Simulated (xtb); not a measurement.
**C2H5O2Si (SMILES CO[SiH2][C]=O) at GFN2-xTB**

Aim: a structure relaxation of C2H5O2Si. 

Program for the calculation: xtb 6.7.1.

1 further run of the same task is left out (set aside as unsound or not needed).

### 1 The system as given

C2H5O2Si: 10 atoms, total charge 0, spin state doublet. SMILES: `CO[SiH2][C]=O`. All atoms were displaced at random from a relaxed shape. The run starts from this shape.

Bond lengths: C1–O2 1.504 Å, O2–Si3 1.620 Å, Si3–C4 1.833 Å, C4–O5 1.163 Å, C1–H6 1.046 Å, C1–H7 1.075 Å, C1–H8 1.154 Å, Si3–H9 1.530 Å, Si3–H10 1.530 Å. Some angles: C1–O2–Si3 118.9°, O2–Si3–C4 114.3°, Si3–C4–O5 139.9°, O2–C1–H6 105.2°, O2–C1–H7 115.0°, O2–C1–H8 96.6°, O2–Si3–H9 89.5°, O2–Si3–H10 116.1°, C4–Si3–H9 125.2°, C4–Si3–H10 101.1°.

### 2 A geometry optimisation at GFN2-xTB

xcontrol reads:

```
$opt
   hessian=lindh
$end
```

input.xyz reads:

```xyz
10
C2H5O2Si
C     -0.796500    -0.138760     1.459050
O     -0.122400     0.874500     0.575350
Si     0.808040     0.353660    -0.643730
C     -0.028930    -0.809070    -1.787930
O     -0.258480    -0.931940    -2.921150
H     -1.276630    -0.797770     0.804290
H     -0.160360    -0.593200     2.196720
H     -1.550680     0.588110     1.942580
H      1.171200     1.803760    -0.969690
H      2.042580    -0.458100    -0.248040
```

Launch:

```
$ xtb -o tight --input xcontrol --uhf 1 -- input.xyz | tee out.txt
```

Output:

```text
* xtb version 6.7.1
[...]
          :  # basis functions                  31          :
[...]
          :  # electrons                        29          :
[...]
          :  Hamiltonian                  GFN2-xTB          :
[...]
          :  net charge                          0          :
          :  unpaired electrons                  1          :
[...]
   *** convergence criteria satisfied after 13 iterations ***
[...]
   *** GEOMETRY OPTIMIZATION CONVERGED AFTER 11 ITERATIONS ***
[...]
   *** convergence criteria satisfied after 3 iterations ***
[...]
         ::                     SUMMARY                     ::
         :::::::::::::::::::::::::::::::::::::::::::::::::::::
         :: total energy             -16.645328545420 Eh    ::
         :: gradient norm              0.000125265898 Eh/a0 ::
         :: HOMO-LUMO gap              0.662784947582 eV    ::
         ::.................................................::
         :: SCC energy               -16.796756993115 Eh    ::
         :: -> isotropic ES            0.037602544516 Eh    ::
         :: -> anisotropic ES          0.002402834159 Eh    ::
         :: -> anisotropic XC          0.000770837380 Eh    ::
         :: -> dispersion             -0.005259875811 Eh    ::
         :: repulsion energy           0.151428447695 Eh    ::
         :: add. restraining           0.000000000000 Eh    ::
         :: total charge               0.000000000000 e     ::
         :::::::::::::::::::::::::::::::::::::::::::::::::::::
[...]
        15        1.0000           -0.3045870              -8.2882 (HOMO)
        16        0.0000           -0.2802301              -7.6254 (LUMO)
[...]
     #   Z          covCN         q      C6AA      α(0)
     1   6 C        3.673     0.040    20.127     6.430
     2   8 O        1.621    -0.357    20.045     6.043
     3  14 Si       3.534     0.464   100.380    19.323
     4   6 C        1.732     0.058    29.841     8.839
     5   8 O        0.856    -0.211    18.240     5.726
     6   1 H        0.924     0.037     2.489     2.467
     7   1 H        0.924     0.038     2.478     2.462
     8   1 H        0.924     0.053     2.280     2.361
     9   1 H        0.920    -0.047     4.026     3.138
    10   1 H        0.917    -0.076     4.786     3.422
[...]
     #   Z sym  total        # sym  WBO       # sym  WBO       # sym  WBO
 ---------------------------------------------------------------------------
     1   6 C    3.946 --     2 O    0.994     6 H    0.983     7 H    0.981
                             8 H    0.980
     2   8 O    2.290 --     3 Si   1.164     1 C    0.994
     3  14 Si   3.995 --     2 O    1.164     4 C    0.986    10 H    0.875
                             9 H    0.874
     4   6 C    3.354 --     5 O    2.250     3 Si   0.986
     5   8 O    2.355 --     4 C    2.250
     6   1 H    0.999 --     1 C    0.983
     7   1 H    0.999 --     1 C    0.981
     8   1 H    0.997 --     1 C    0.980
     9   1 H    0.997 --     3 Si   0.874
    10   1 H    0.994 --     3 Si   0.875
 ---------------------------------------------------------------------------
[...]
molecular dipole:
                 x           y           z       tot (Debye)
 q only:        0.236       0.008       0.657
   full:        0.100      -0.036       0.717       1.843
molecular quadrupole (traceless):
[...]
          | TOTAL ENERGY              -16.645328545420 Eh   |
          | GRADIENT NORM               0.000125265898 Eh/α |
          | HOMO-LUMO GAP               0.662784947582 eV   |
           -------------------------------------------------
[...]
```

Standard error:

```text
normal termination of xtb
```

Wall time 0.22 s (1 thread of Intel Xeon at 2.50GHz (Skylake/Cascade Lake), shared host).

The path in brief:

```tsv
step	energy from the first frame kept (eV)
0	0.0000
1	-0.4136
2	-0.5284
3	-0.5430
4	-0.5490
5	-0.5504
6	-0.5509
7	-0.5511
8	-0.5512
9	-0.5513
10	-0.5513
```

After the run. Bond lengths: C1–O2 1.395 Å, O2–Si3 1.619 Å, Si3–C4 1.887 Å, C4–O5 1.177 Å, C1–H6 1.092 Å, C1–H7 1.093 Å, C1–H8 1.091 Å, Si3–H9 1.455 Å, Si3–H10 1.467 Å. Some angles: C1–O2–Si3 131.2°, O2–Si3–C4 106.5°, Si3–C4–O5 141.1°, O2–C1–H6 111.2°, O2–C1–H7 110.4°, O2–C1–H8 108.0°, O2–Si3–H9 97.5°, O2–Si3–H10 115.0°, C4–Si3–H9 125.1°, C4–Si3–H10 98.6°.

### 3 Outcome

Level: GFN2-xTB.

| quantity | value |
| --- | --- |
| total energy at the end | -16.64533 Eh |
| dipole moment | 1.84 D |
| HOMO energy (partly filled) | -8.29 eV |
| LUMO energy | -7.63 eV |
| dispersion energy | -13.81 kJ/mol |
| mean polarisability (D4 model) | 60.2 bohr³ |

At the final geometry: Bond lengths: C1–O2 1.395 Å, O2–Si3 1.619 Å, Si3–C4 1.887 Å, C4–O5 1.177 Å, C1–H6 1.092 Å, C1–H7 1.093 Å, C1–H8 1.091 Å, Si3–H9 1.455 Å, Si3–H10 1.467 Å. Some angles: C1–O2–Si3 131.2°, O2–Si3–C4 106.5°, Si3–C4–O5 141.1°, O2–C1–H6 111.2°, O2–C1–H7 110.4°, O2–C1–H8 108.0°, O2–Si3–H9 97.5°, O2–Si3–H10 115.0°, C4–Si3–H9 125.1°, C4–Si3–H10 98.6°. The optimisation took 11 steps and changed the energy by -0.551 eV. Mulliken charges run from -0.36 on O2 to +0.46 on Si3.
